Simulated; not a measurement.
# AcSe2 (fluorite): other levels of theory at one geometry

One table from this session's results is given with a row withheld; the runs are named, their logs left out.

Method: DFT at several levels, plane waves, PAW.

2 further runs of the same task are left out: 2 that didn't finish.

## The system as given

The structure is cubic, space group Fm-3m (No. 225). Conventional cell: a = 7.360 Å, b = 7.360 Å, c = 7.360 Å, α = 90.00°, β = 90.00°, γ = 90.00°. Ac (site symmetry m-3m) has 8 Se at 3.19 Å as nearest neighbours. Se (site symmetry -43m) has 4 Ac at 3.19 Å as nearest neighbours.

Coordinates:

```xyz
3
Lattice="0.0000 3.6798 3.6798 3.6798 0.0000 3.6798 3.6798 3.6798 0.0000" Properties=species:S:1:pos:R:3 pbc="T T T"
Ac    0.0000    0.0000    0.0000
Se    1.8399    1.8399    1.8399
Se    5.5198    5.5198    5.5198
```

This cell comes from an earlier session at PBE: 33.220 Å³/atom at 0.00 GPa, on a 8×8×8 mesh, a metal on this mesh.

Levels to run: PBE+SOC; r²SCAN; PBEsol; LDA. Hardware: 2 threads of Intel Xeon Platinum 8375C at 2.90GHz (Ice Lake), shared host.

The first run:

Input file input.yaml:

```yaml
crystal:
  lattice:
    - [0.0, 3.679837936, 3.679837936]
    - [3.679837936, 0.0, 3.679837936]
    - [3.679837936, 3.679837936, 0.0]
  atoms:
    - { symbol: Ac, position: [0.0, 0.0, 0.0] }
    - { symbol: Se, position: [0.25, 0.25, 0.25] }
    - { symbol: Se, position: [0.75, 0.75, 0.75] }
basis:
  ecutwfc: 600
  ecutrho_ratio: 5
kpoints:
  mp_grid: { grid: [8, 8, 8] }
hamiltonian:
  xc: pbe
scf:
  occupations: { method: gaussian, width: 0.05 }
output:
  forces: true
  stress: true
  eigenvalues: true
  populations: true
  hubbard: { sites: [{ species: Ac, l: f }] }
  dos: { projected: true, de: 0.02 }
  write_density: true
  write_potential: true
  elf: true
  volumetric_format: npy
magnetization:
  noncollinear: true
  spin_orbit: true
```

Command:

```bash
> dft run input.yaml --threads 2 --pin off --max-ram 3072MiB --backend cpu --events-out ev --progress --plain --runs-dir out
```

Steps of the session up to this table: PBE+SOC; r²SCAN; PBEsol; LDA.

One table of the session follows, with a row left open; its other results are not shown here.

```
  level  pressure (GPa)
    PBE             0.0
    LDA               ?
 PBEsol            -2.4
PBE+SOC            -0.1
 r²SCAN            -0.1
```

**Question.** Estimate the row for LDA.

**Answer.** pressure (GPa): -3.6. In the column «pressure (GPa)» it is the lowest.

The pressure runs from -3.6 GPa (LDA) to 0.0 GPa (PBE); a negative pressure means that level wants a smaller cell, a positive one a larger cell. Total energies of different levels have different zeros and can't be compared.
